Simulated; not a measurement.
**ErB: from a guess to a relaxed structure**

Where does this trial cell of ErB go when cell and atoms are let free?

Method: DFT PBE, scalar-relativistic, plane waves, PAW; 4f electrons in the core of a trivalent norm-conserving potential.

1 further run of the same task is left out (it didn't finish).

## Step 1: Starting point

Symmetry: Fm-3m, No. 225, cubic system. The conventional cell has a = 4.955 Å, b = 4.955 Å, c = 4.955 Å, α = 90.00°, β = 90.00°, γ = 90.00°. Around Er (site symmetry m-3m) lie 6 B at 2.48 Å. B (site symmetry m-3m) has 6 Er at 2.48 Å in its first shell of neighbours.

As a file:

```
Er B
1.0
     0.00000    2.47742    2.47742
     2.47742    0.00000    2.47742
     2.47742    2.47742    0.00000
Er B
1 1
Cartesian
  2.4774 2.4774 2.4774
  0.0000 0.0000 0.0000
```

The cell is invented: species swapped into a database cell of SnS (Fm-3m, No. 225), with Er on the Sn sites and B on the S sites. The dimensions are guesses.

## Step 2: The guess as it stands, on a coarse mesh

File input.yaml:

```yaml
crystal:
  lattice:
    - [0.0, 2.47741792, 2.47741792]
    - [2.47741792, 0.0, 2.47741792]
    - [2.47741792, 2.47741792, 0.0]
  atoms:
    - { symbol: Er, position: [0.5, 0.5, 0.5] }
    - { symbol: B, position: [0.0, 0.0, 0.0] }
basis:
  ecutwfc: 770
kpoints:
  mp_grid: { grid: [6, 6, 6] }
hamiltonian:
  xc: pbe
  pseudopotentials:
    kind: paw
    paw: { Er: "pseudopotentials/pbe/nc/lanthanide_3plus/Er.nc.paw" }
scf:
  occupations: { method: gaussian, width: 0.1 }
  lower_state_search: "off"
output:
  forces: true
  stress: true
  eigenvalues: true
```

On the command line:

```console
dft run input.yaml --threads 1 --pin off --max-ram 2560MiB --backend cpu --events-out ev --progress --plain --runs-dir out
```

Log, cut to the lines that bear on the results:

```text
Warning: RAYON_NUM_THREADS=1 ignored (pool sized by the plan → 1); use --threads N
Er: read from a norm-conserving record beside PAW files; such a site has no one-centre terms, and under a hybrid no exact exchange with its core (scaled_semilocal), whatever hamiltonian.pseudopotentials.frozen_core_exchange says
[...]
Pseudopotentials: kind: paw
Pseudopotential: Er, nc, valence charge 11, recommended cutoff 761.918815 eV (normal), <dir>
Pseudopotential: B, paw, valence charge 3, recommended cutoff 420 eV (normal), B.paw
Functional definition: PBE
[...]
Crystal: 2 atoms, lattice volume = 30.411 Å³
Basis set: ecut = 770 eV, 1459 PW (Γ), exchange–correlation on 64×64×64 points (8 copies of the dense FFT grid, shifted against one another)
Bands: 11, of which v1, the nominal top of the filled ones, is band 7 counted from 1 (6 counted from 0)
Symmetry: 48 space group operations
Space group: Fm-3m (ITA 225), of the structure as read, at distance tolerance 3.1e-5 Å
k-points: 16 of 216
[...]
SCF iter   1: F=—  HF=-1383.540077 eV  |F-HF|=—  |Δ(HF+E_count)|=         —  Δρ=4.02e-2  dr2=7.61e-1  ethr=3.10e-3  ⟨swp⟩=5.1  Hψ=932  notcnv=0
[...]
SCF iter   6: F=-1383.321400 eV  HF=-1383.321400 eV  |F-HF|=5.45e-9  |Δ(HF+E_count)|=   6.78e-9  Δρ=1.46e-5  dr2=2.95e-8  ethr=7.14e-10  ⟨swp⟩=7.6  Hψ=929  notcnv=0
[...]
SCF converged after 6 iterations
Free energy (F): -1383.321400 eV
[...]
E sigma→0 (E₀):  -1383.314155 eV
Entropy (-TS):   -0.014491 eV (-7.246 meV/atom)
Fermi energy:    11.487113 eV
[...]
--- Forces (eV/Å), atoms counted from 1 ---
  atom   1  Er     0.00000000     0.00000000    -0.00000000
  atom   2  B     -0.00000000     0.00000000     0.00000000
[...]
--- Stress (GPa, compression-positive) ---
       23.678180       0.000000      -0.000000
       -0.000000      23.678180      -0.000000
        0.000000       0.000000      23.678180
  P = ⅓ Tr σ = 23.6782 GPa (236.782 kbar)
--- Band table (eV; the first three rows and the last of 16) ---
  k-point 0: bands = ["-36.9334", "-10.6642", "-10.6642", "-10.6642", "3.3218", "14.6565", "14.6565", "14.6565", "14.8055", "14.8055", "14.8055"]
[...]
```

It took 0.84 s on 1 thread of Arm Neoverse V2, shared host; peak memory 0.26 GiB.

Read-out: pressure 23.7 GPa, largest force 0.00 eV/Å, gap on this mesh none (metal). A guess like this is first relaxed loosely on the coarse mesh.

## Step 3: Rough relaxation on the coarse mesh

input.yaml: that of step 2 with these lines changed.

```diff
@@ -24 +24,6 @@
   eigenvalues: true
+relax:
+  adjacent_minimum: "off"
+  f_tol: 0.04
+  max_steps: 70
+  cell: { stress_tol: 0.4 }
```

On the command line:

```console
dft run input.yaml --threads 1 --pin off --max-ram 2560MiB --backend cpu --events-out ev --progress --plain --runs-dir out
```

Log:

```text
Warning: RAYON_NUM_THREADS=1 ignored (pool sized by the plan → 1); use --threads N
Er: read from a norm-conserving record beside PAW files; such a site has no one-centre terms, and under a hybrid no exact exchange with its core (scaled_semilocal), whatever hamiltonian.pseudopotentials.frozen_core_exchange says
Engine: dft, aarch64-unknown-linux-gnu
[... 4 set-up lines as earlier in the session ...]
  parameter kappa = 0.804
  parameter beta = 0.06672455060314922
  exchange = pbe_x(kappa = kappa, mu = beta*pi^2/3)
  correlation = pbe_c(beta = beta)
Crystal: 2 atoms, lattice volume = 30.411 Å³
Basis set: ecut = 770 eV, 1459 PW (Γ), exchange–correlation on 64×64×64 points (8 copies of the dense FFT grid, shifted against one another)
Bands: 11, of which v1, the nominal top of the filled ones, is band 7 counted from 1 (6 counted from 0)
[... 2 set-up lines as earlier in the session ...]
k-points: 16 of 216
Non-local potential: Er, projectors of the file, l = 0: 2, l = 1: 2, l = 2: 2, l = 3: 1
Non-local potential: B, projectors of the file, l = 0: 2, l = 1: 2, l = 2: 1
PAW form: soft (Blöchl's): semilocal exchange-correlation on the pseudo side does not see the compensation charge
PAW one-centre angular grid: B, 110 points (default); XC on 64 Gauss nodes
Initial density: superposition of atomic densities (chi_scale 0.1, normalization cell, long waves kept (reshape's long-wave potential 0.00 eV rms))
Initial wavefunctions: pseudopotential atomic-orbital guess
Functional: x = pbe(κ = 0.804, μ = 0.2195149727645171), c = pbe(β = 0.06672455060314922)
SCF iter   1: F=—  HF=-1383.540077 eV  |F-HF|=—  |Δ(HF+E_count)|=         —  Δρ=4.02e-2  dr2=7.61e-1  ethr=3.10e-3  ⟨swp⟩=5.1  Hψ=932  notcnv=0
preconditioner: auto → none  [insulator: Δε(μ)=0.118 eV  Ē_g=17.057 eV  σ=0.100 eV  W_gap=0.54  n_scr=8 (ndim 8)  ℏωp=23.3 eV  f_vac=0.000  D(μ)=4.62/eV (n_scr^D=64)  ε∞_Penn≈2.9]
SCF iter   2: F=—  HF=-1383.328861 eV  |F-HF|=—  |Δ(HF+E_count)|=   2.11e-1  Δρ=1.22e-2  dr2=4.02e-2  ethr=3.10e-3  ⟨swp⟩=2.8  Hψ=418  notcnv=0  defer=6
SCF iter   3: F=—  HF=-1383.320009 eV  |F-HF|=—  |Δ(HF+E_count)|=   8.85e-3  Δρ=5.27e-3  dr2=3.55e-3  ethr=2.87e-4  ⟨swp⟩=2.0  Hψ=265  notcnv=0  defer=6
SCF iter   4: F=—  HF=-1383.321390 eV  |F-HF|=—  |Δ(HF+E_count)|=   1.38e-3  Δρ=4.36e-4  dr2=3.70e-5  ethr=2.54e-5  ⟨swp⟩=2.0  Hψ=238  notcnv=0  defer=6
SCF iter   5: F=—  HF=-1383.321400 eV  |F-HF|=—  |Δ(HF+E_count)|=   9.92e-6  Δρ=4.03e-5  dr2=3.67e-7  ethr=2.64e-7  ⟨swp⟩=2.2  Hψ=288  notcnv=0  defer=6
SCF iter   6: F=-1383.321400 eV  HF=-1383.321400 eV  |F-HF|=5.45e-9  |Δ(HF+E_count)|=   6.78e-9  Δρ=1.46e-5  dr2=2.95e-8  ethr=7.14e-10  ⟨swp⟩=7.6  Hψ=929  notcnv=0
SCF 1 converged in 6 iterations: F = -1383.321400 eV  dr2 = 2.95e-8
relax step   1: F+E_penalty+E_count = -1383.32140021 eV  Δ(F+E_penalty+E_count) = +0.000e0 eV  max|allowed force component| = 2.253e-29 eV/Å  Δτ_max = 0.0000 Å  P = +23.678 GPa  Ω = 30.411 Å³  (6 SCF iters, dr2 threshold 1.00e-7 eV, accepted)
Crystal: 2 atoms, lattice volume = 35.079 Å³
Basis set: ecut = 770 eV, 1687 PW (Γ), exchange–correlation on 64×64×64 points (8 copies of the dense FFT grid, shifted against one another)
Initial density: handed on by an earlier stage of this run
Initial wavefunctions: those handed on with the density
iter 1 solved again at ethr=1.82e-4 eV; its pass at ethr=3.10e-3 eV (dr2=2.55e-2 eV) is discarded
SCF iter   1: F=—  HF=-1383.704433 eV  |F-HF|=—  |Δ(HF+E_count)|=         —  Δρ=7.22e-3  dr2=2.60e-2  ethr=1.82e-4  ⟨swp⟩=1.0  Hψ=1463  notcnv=0
preconditioner: auto → none  [metal: Δε(μ)=0.083 eV  Ē_g=6.682 eV  σ=0.100 eV  W_gap=0.42  n_scr=8 (ndim 8)  ℏωp=15.4 eV  f_vac=0.000  D(μ)=3.55/eV (n_scr^D=58)]
SCF iter   2: F=—  HF=-1383.697254 eV  |F-HF|=—  |Δ(HF+E_count)|=   7.18e-3  Δρ=1.83e-3  dr2=1.16e-3  ethr=1.82e-4  ⟨swp⟩=2.0  Hψ=267  notcnv=0
SCF iter   3: F=—  HF=-1383.696978 eV  |F-HF|=—  |Δ(HF+E_count)|=   2.77e-4  Δρ=9.38e-4  dr2=2.04e-4  ethr=8.32e-6  ⟨swp⟩=2.4  Hψ=275  notcnv=0
SCF iter   4: F=—  HF=-1383.696977 eV  |F-HF|=—  |Δ(HF+E_count)|=   5.34e-7  Δρ=1.24e-4  dr2=1.84e-6  ethr=1.46e-6  ⟨swp⟩=2.2  Hψ=227  notcnv=0
SCF iter   5: F=—  HF=-1383.696979 eV  |F-HF|=—  |Δ(HF+E_count)|=   1.90e-6  Δρ=1.27e-5  dr2=2.26e-8  ethr=1.43e-9  ⟨swp⟩=6.6  Hψ=920  notcnv=0
SCF iter   6: F=-1383.696979 eV  HF=-1383.696979 eV  |F-HF|=1.52e-10  |Δ(HF+E_count)|=   2.31e-8  Δρ=1.29e-6  dr2=2.47e-10  ethr=1.62e-10  ⟨swp⟩=2.7  Hψ=588  notcnv=0
SCF 2 converged in 6 iterations: F = -1383.696979 eV  dr2 = 2.47e-10
relax step   2: F+E_penalty+E_count = -1383.69697909 eV  Δ(F+E_penalty+E_count) = -3.756e-1 eV  max|allowed force component| = 8.998e-30 eV/Å  Δτ_max = 0.0000 Å  P = +4.116 GPa  Ω = 35.079 Å³  energy of the carried Pulay correction = -2.438e-4 eV  (6 SCF iters, dr2 threshold 2.00e-7 eV, accepted)
Crystal: 2 atoms, lattice volume = 36.248 Å³
Basis set: ecut = 770 eV, 1807 PW (Γ), exchange–correlation on 64×64×64 points (8 copies of the dense FFT grid, shifted against one another)
iter 1 solved again at ethr=7.55e-6 eV; its pass at ethr=3.10e-3 eV (dr2=1.06e-3 eV) is discarded
SCF iter   1: F=—  HF=-1383.714888 eV  |F-HF|=—  |Δ(HF+E_count)|=         —  Δρ=1.48e-3  dr2=1.12e-3  ethr=7.55e-6  ⟨swp⟩=2.0  Hψ=1421  notcnv=0
preconditioner: auto → none  [metal: Δε(μ)=0.058 eV  Ē_g=6.582 eV  σ=0.100 eV  W_gap=0.29  n_scr=8 (ndim 8)  ℏωp=15.1 eV  f_vac=0.000  D(μ)=3.53/eV (n_scr^D=58)]
SCF iter   2: F=—  HF=-1383.714580 eV  |F-HF|=—  |Δ(HF+E_count)|=   3.08e-4  Δρ=3.94e-4  dr2=5.81e-5  ethr=7.55e-6  ⟨swp⟩=2.0  Hψ=221  notcnv=0
SCF iter   3: F=—  HF=-1383.714567 eV  |F-HF|=—  |Δ(HF+E_count)|=   1.31e-5  Δρ=1.98e-4  dr2=9.85e-6  ethr=4.15e-7  ⟨swp⟩=2.4  Hψ=248  notcnv=0
SCF iter   4: F=-1383.714567 eV  HF=-1383.714567 eV  |F-HF|=2.45e-8  |Δ(HF+E_count)|=   1.13e-7  Δρ=3.38e-5  dr2=1.48e-7  ethr=1.43e-9  ⟨swp⟩=4.6  Hψ=996  notcnv=0
SCF 3 converged in 4 iterations: F = -1383.714567 eV  dr2 = 1.48e-7
relax step   3: F+E_penalty+E_count = -1383.71456688 eV  Δ(F+E_penalty+E_count) = -1.759e-2 eV  max|allowed force component| = 6.919e-30 eV/Å  Δτ_max = 0.0000 Å  P = +0.799 GPa  Ω = 36.248 Å³  energy of the carried Pulay correction = -2.995e-4 eV  (4 SCF iters, dr2 threshold 2.00e-7 eV, accepted)
Crystal: 2 atoms, lattice volume = 36.541 Å³
iter 1 solved again at ethr=6.00e-7 eV; its pass at ethr=3.10e-3 eV (dr2=8.39e-5 eV) is discarded
SCF iter   1: F=—  HF=-1383.715335 eV  |F-HF|=—  |Δ(HF+E_count)|=         —  Δρ=3.63e-4  dr2=6.52e-5  ethr=6.00e-7  ⟨swp⟩=2.0  Hψ=1303  notcnv=0
preconditioner: auto → none  [metal: Δε(μ)=0.039 eV  Ē_g=6.536 eV  σ=0.100 eV  W_gap=0.21  n_scr=8 (ndim 8)  ℏωp=15.0 eV  f_vac=0.000  D(μ)=3.53/eV (n_scr^D=58)]
SCF iter   2: F=—  HF=-1383.715319 eV  |F-HF|=—  |Δ(HF+E_count)|=   1.62e-5  Δρ=1.06e-4  dr2=3.96e-6  ethr=4.66e-7  ⟨swp⟩=2.0  Hψ=221  notcnv=0
SCF iter   3: F=—  HF=-1383.715318 eV  |F-HF|=—  |Δ(HF+E_count)|=   8.12e-7  Δρ=5.43e-5  dr2=6.95e-7  ethr=2.83e-8  ⟨swp⟩=2.6  Hψ=254  notcnv=0
SCF iter   4: F=-1383.715318 eV  HF=-1383.715318 eV  |F-HF|=2.69e-9  |Δ(HF+E_count)|=   4.10e-8  Δρ=8.43e-6  dr2=9.13e-9  ethr=1.43e-9  ⟨swp⟩=5.6  Hψ=878  notcnv=0
SCF 4 converged in 4 iterations: F = -1383.715318 eV  dr2 = 9.13e-9
relax step   4: F+E_penalty+E_count = -1383.71531783 eV  Δ(F+E_penalty+E_count) = -7.509e-4 eV  max|allowed force component| = 9.055e-30 eV/Å  Δτ_max = 0.0000 Å  P = +0.040 GPa  Ω = 36.541 Å³  energy of the carried Pulay correction = -3.132e-4 eV  (4 SCF iters, dr2 threshold 2.00e-7 eV, accepted)
Basis set: ecut = 770 eV, 1807 PW (Γ), exchange–correlation on 72×72×72 points (8 copies of the dense FFT grid, shifted against one another)
Initial wavefunctions: pseudopotential atomic-orbital guess (no wavefunctions were taken with the density)
iter 1 solved again at ethr=5.14e-8 eV; its pass at ethr=3.10e-3 eV (dr2=7.20e-6 eV) is discarded
SCF iter   1: F=—  HF=-1383.717593 eV  |F-HF|=—  |Δ(HF+E_count)|=         —  Δρ=3.17e-4  dr2=2.17e-6  ethr=5.14e-8  ⟨swp⟩=3.1  Hψ=1495  notcnv=0
preconditioner: auto → none  [metal: Δε(μ)=0.040 eV  Ē_g=6.537 eV  σ=0.100 eV  W_gap=0.21  n_scr=8 (ndim 8)  ℏωp=15.0 eV  f_vac=0.000  D(μ)=3.53/eV (n_scr^D=58)]
SCF iter   2: F=—  HF=-1383.717600 eV  |F-HF|=—  |Δ(HF+E_count)|=   7.13e-6  Δρ=1.59e-4  dr2=5.33e-7  ethr=1.55e-8  ⟨swp⟩=2.0  Hψ=254  notcnv=0
SCF iter   3: F=—  HF=-1383.717603 eV  |F-HF|=—  |Δ(HF+E_count)|=   3.65e-6  Δρ=4.95e-6  dr2=1.02e-8  ethr=3.80e-9  ⟨swp⟩=2.0  Hψ=275  notcnv=0
SCF iter   4: F=-1383.717603 eV  HF=-1383.717603 eV  |F-HF|=9.55e-12  |Δ(HF+E_count)|=   1.23e-9  Δρ=1.59e-6  dr2=4.88e-10  ethr=9.14e-12  ⟨swp⟩=6.3  Hψ=812  notcnv=0
SCF 5 converged in 4 iterations: F = -1383.717603 eV  dr2 = 4.88e-10
relax step   5: F+E_penalty+E_count = -1383.71760346 eV  Δ(F+E_penalty+E_count) = -2.286e-3 eV  max|allowed force component| = 6.886e-30 eV/Å  Δτ_max = 0.0000 Å  P = +0.185 GPa  Ω = 36.541 Å³  stress off target by 1.85e-1 GPa  SCF on the basis re-selected at this cell (its energy is not comparable with the rows above)  (4 SCF iters)
basis re-selected at this cell: Δ(F+E_penalty+E_count) = -2.286e-3 eV, ΔP = +0.145 GPa vs the last step (what re-selecting the basis moved, of the pressure what is left beyond the Pulay correction that the steps carried, after the strain that the cell walked since its last selection, with what the two solves' SCF thresholds leave and, on support functions, any second-order correction that the steps lacked; it is no measure of the basis error at this ecutwfc). The dense FFT grid was sized anew with the basis: this SCF ran on 36×36×36 points, the steps before it on 32×32×32, so part of this shift can come from that change (see relax.cell in the input reference). This SCF's stress stands 1.85e-1 GPa from its target on what of the cell is left free (relax.cell.stress_tol is 4.00e-1 GPa) and its largest allowed force component is 6.89e-30 eV/Å (relax.f_tol is 4.00e-2 eV/Å): within both
SCF converged after 4 iterations
Free energy (F): -1383.717603 eV
Harris-Foulkes:  -1383.717603 eV  (|F-HF|=9.55e-12)
Internal energy: -1383.699957 eV  (E = F + TS)
E sigma→0 (E₀):  -1383.708780 eV
Entropy (-TS):   -0.017647 eV (-8.823 meV/atom)
Fermi energy:    9.294878 eV
--- Per-component energies (eV) ---
  E_band       = -122.408000
  E_kinetic    = 346.602417
  E_local      = -574.099898  (includes V_loc(G=0)·N_el)
  E_nonlocal   = 7.489995
  E_hartree    = 171.958664
  E_xc         = -344.179019
  E_vxc        = -243.717126  (∫ρ·V_xc dr)
  E_paw        = -78.507792  (= ΣΔE_a)
  E_vpaw       = -2.601029  (= ΣTr[D̂ρ^β])
  E_aug_tail   = -0.000000  (compensation charges beyond the density's cutoff)
  E_ewald      = -912.964324
  E_smearing   = -0.017647  (= −TS)
  E_closure    = 0.000000  (closes the sum)
  Σ components = -1383.717603   (vs F -1383.717603, Δ=0.00e0)
--- Forces (eV/Å), atoms counted from 1 ---
  atom   1  Er     0.00000000    -0.00000000     0.00000000
  atom   2  B     -0.00000000    -0.00000000    -0.00000000
  max |Σ_I F_I| component: 1.25e-29 eV/Å
--- Stress (GPa, compression-positive) ---
        0.184985      -0.000000      -0.000000
       -0.000000       0.184985      -0.000000
       -0.000000      -0.000000       0.184985
  P = ⅓ Tr σ = 0.1850 GPa (1.850 kbar)
--- Band table (eV; the first three rows and the last of 16) ---
  k-point 0: bands = ["-40.0174", "-13.7465", "-13.7465", "-13.7465", "1.5579", "12.1263", "12.1263", "12.1263", "12.1999", "12.1999", "12.1999"]
  k-point 1: bands = ["-40.0123", "-13.8499", "-13.7571", "-13.7571", "2.0893", "9.9681", "10.5657", "10.5657", "12.8960", "12.8960", "13.2545"]
  k-point 2: bands = ["-40.0020", "-14.0488", "-13.7784", "-13.7784", "3.4673", "7.6438", "9.2974", "9.2974", "14.0822", "14.2966", "14.2966"]
  k-point 15: bands = ["-39.9899", "-14.0488", "-13.9408", "-13.8897", "3.9819", "8.5837", "8.9164", "9.1677", "12.7525", "15.3817", "16.0344"]
--- Relaxed structure (4 steps of the walk, 4 accepted, 1 SCFs on fresh bases) ---
  F+E_penalty+E_count = -1383.71760346 eV   max|allowed force component| = 6.886e-30 eV/Å   (the final SCF, on the basis selected at the relaxed cell)
  cell:  # Å, volume = 36.5413 Å³
    - [3.369314756752209e-33, 2.633812427991686, 2.633812427991686]
    - [2.633812427991686, 2.197379189186223e-33, 2.633812427991686]
    - [2.633812427991686, 2.633812427991686, 3.159130660395266e-33]
  atoms:
    - { symbol: Er, position: [0.5, 0.5, 0.5] }
    - { symbol: B, position: [-2.7532705851942007e-35, 1.943485118960062e-35, 2.9152276784405717e-35] }
```

It took 4.7 s on 1 thread of Arm Neoverse V2, shared host; peak memory 0.29 GiB.

Step by step:

| step | E - E(step 1) (eV/cell) | largest force component (eV/Å) | pressure (GPa) | volume (Å³) |
| --- | --- | --- | --- | --- |
| 1 | 0.0000 | 0.0000 | 23.68 | 30.41 |
| 2 | -0.3756 | 0.0000 | 4.12 | 35.08 |
| 3 | -0.3932 | 0.0000 | 0.80 | 36.25 |
| 4 | -0.3939 | 0.0000 | 0.04 | 36.54 |
| 5 | -0.3962 | 0.0000 | 0.18 | 36.54 |

Step 1 is the start. Step 5 repeats the geometry before it on a plane-wave basis chosen anew for that cell, so its energy need not be comparable with the rows above.

Lengths and angles in the start's conventional setting:

|  | before | after | change |
| --- | --- | --- | --- |
| a (Å) | 4.955 | 5.268 | +6.3 % |
| b (Å) | 4.955 | 5.268 | +6.3 % |
| c (Å) | 4.955 | 5.268 | +6.3 % |
| volume (Å³/atom) | 15.21 | 18.27 | +20.2 % |
| shortest distance (Å) | 2.477 | 2.634 | +6.3 % |
| space group (0.01 Å) | Fm-3m | Fm-3m | same |

Forces and stress were held to the start's 48 operations: a distortion of lower symmetry was not tested.

(Continued in part 2 of 2.)
